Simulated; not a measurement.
# Rg in [Rn] 5f14 6d10 7s0.75 7p0.25: an all-electron calculation

Wanted: eigenvalues, radial structure and energy terms of neutral roentgenium.

Program: a radial shooting solver on a logarithmic mesh, Libxc functionals. Level of theory: scalar-relativistic Kohn-Sham, exchange-only r2SCAN, spin-unpolarised, spherical densities, finite nucleus. These are calculated values, not measurements, unless marked.

## Step 1: The system

* element: roentgenium (Z = 111)
* charge: 0
* electrons: 111
* configuration: [Rn] 5f14 6d10 7s0.75 7p0.25
* nuclear rms radius: 6.0522 fm

In the logs a row gives level, spin channel, occupation and eigenvalue; Etot, Ekin, Encl (electron-nucleus), Eh (Hartree) and Exc are energies, all in hartree; err is the last residual, it the number of iterations.

## Step 2: The run

Settings of this run:

```text
Z 111
configuration [Rn] 5f14 6d10 7s0.75 7p0.25
relativity scalar-relativistic
functional r2scan,
spin unpolarised
nucleus finite rms 6.0522 fm
c 137.035999084
```

Started as:

```bash
$ python run_ks.py task.json out
```

This one command runs every case of the session in turn.

The log of the run:

```text
1s      1   2.0000       -6896.70867041
2s      1   2.0000       -1399.11663375
2p      1   6.0000       -1058.04038073
3s      1   2.0000        -374.51744933
3p      1   6.0000        -283.19836080
3d      1  10.0000        -226.49177422
4s      1   2.0000        -106.53258875
4p      1   6.0000         -76.91594999
4d      1  10.0000         -55.23257594
4f      1  14.0000         -34.97280809
5s      1   2.0000         -27.19603684
5p      1   6.0000         -17.45831060
5d      1  10.0000          -9.58488518
5f      1  14.0000          -2.34133273
6s      1   2.0000          -4.68169528
6p      1   6.0000          -2.11045636
6d      1  10.0000          -0.23360587
7s      1   0.7500          -0.29864606
7p      1   0.2500          -0.01623501
Etot -45779.64490556893
Ekin 60119.22371205462
Encl -121603.75597514276
Eh 16367.811456330955
Exc -662.9240988117467
err 3.962621476024317e-06
it 12
```

Residual by iteration: 1.8e+01, 9.9e+00, 1.9e+00, 2.5e-01, 3.2e-02, 9.0e-03, 3.5e-03, 1.2e-03, 3.2e-04, 1.3e-05, 4.0e-06, 4.0e-06.

## Step 3: Radial structure

Radial moments (bohr):

```tsv
level	occupation	energy (eV)	<r>	outermost maximum (interpolated)	90 % within	nodes
1s	2	-187669	0.009981	0.00540	0.0190	0
2s	2	-38072	0.04189	0.0349	0.0663	1
2p	6	-28791	0.04205	0.0322	0.0692	0
3s	2	-10191.1	0.1093	0.101	0.161	2
3p	6	-7706.2	0.1187	0.109	0.178	1
3d	10	-6163.2	0.1095	0.0905	0.169	0
4s	2	-2898.9	0.2332	0.224	0.333	3
4p	6	-2093.0	0.2608	0.250	0.376	2
4d	10	-1503.0	0.2696	0.252	0.397	1
4f	14	-951.66	0.2564	0.213	0.390	0
5s	2	-740.04	0.4632	0.448	0.651	4
5p	6	-475.06	0.5339	0.511	0.755	3
5d	10	-260.82	0.6028	0.562	0.868	2
6s	2	-127.40	0.9564	0.894	1.35	5
5f	14	-63.711	0.7300	0.625	1.10	1
6p	6	-57.428	1.204	1.09	1.72	4
7s	0.75	-8.127	2.567	2.15	3.81	6
6d	10	-6.357	1.845	1.44	2.86	3
7p	0.25	-0.442	6.475	3.99	11.1	5
```

The radial density on a logarithmic grid:

```tsv
r (bohr)	4πr²ρ (e/bohr)
0.000538	33.69
0.000904	58.39
0.00151	93.84
0.00254	137.1
0.00427	170.4
0.00718	168.3
0.0121	146.2
0.0203	186.5
0.0342	230.1
0.0575	183.4
0.0967	229.6
0.163	156.7
0.271	145.3
0.456	73.10
0.768	42.59
1.29	16.80
2.17	4.665
3.65	0.6151
6.15	0.04525
```

Electron localisation function: r (bohr), ELF and a bar.

```
 0.000451  1.00 ##############################
 0.000758  1.00 ##############################
  0.00128  1.00 ##############################
  0.00215  1.00 ##############################
  0.00361  0.99 ##############################
  0.00607  0.93 ############################
   0.0101  0.51 ###############
   0.0170  0.40 ############
   0.0287  0.75 #######################
   0.0482  0.43 #############
   0.0811  0.62 ###################
    0.136  0.39 ############
    0.229  0.70 #####################
    0.386  0.30 #########
    0.649  0.59 ##################
     1.09  0.50 ###############
     1.82  0.48 ##############
     3.06  0.21 ######
     5.15  0.01
```

Slater integrals of the outer shells (eV):

```tsv
integral	shells	value
F0	7p, 7p	3.910
F2	7p, 7p	1.821
F0	7p, 6d	5.397
F2	7p, 6d	1.274
G1	7p, 6d	0.642
G3	7p, 6d	0.451
F0	7p, 7s	5.235
G1	7p, 7s	1.696
F0	7p, 6p	5.514
F2	7p, 6p	0.732
```

X-ray form factor f at sin θ/λ (1/Å): 0.05: 109.50, 0.15: 100.80, 0.25: 89.97, 0.4: 75.85, 0.6: 61.81, 1: 44.10, 1.5: 32.25.

## Step 4: Results

```
                        quantity                value
                    total energy  -45779.6449 hartree
exchange-correlation share of it               1.45 %
                            −T/E               1.3132
          highest occupied level        7p, -0.442 eV
    most extended occupied level  7p, <r> = 6.47 bohr
 radius at density 0.001 e/bohr³            4.38 bohr
    maxima of the radial density                    5
```

The radial density shows 5 maxima for 7 occupied principal shells; where shells overlap, one shows as a shoulder or not at all. Relativity lifts −T/E to 1.313. No measured value stands beside this run: past hassium the ground configuration itself is only predicted.

The run behind this took 0.17 s of wall time on one thread (processor not recorded).
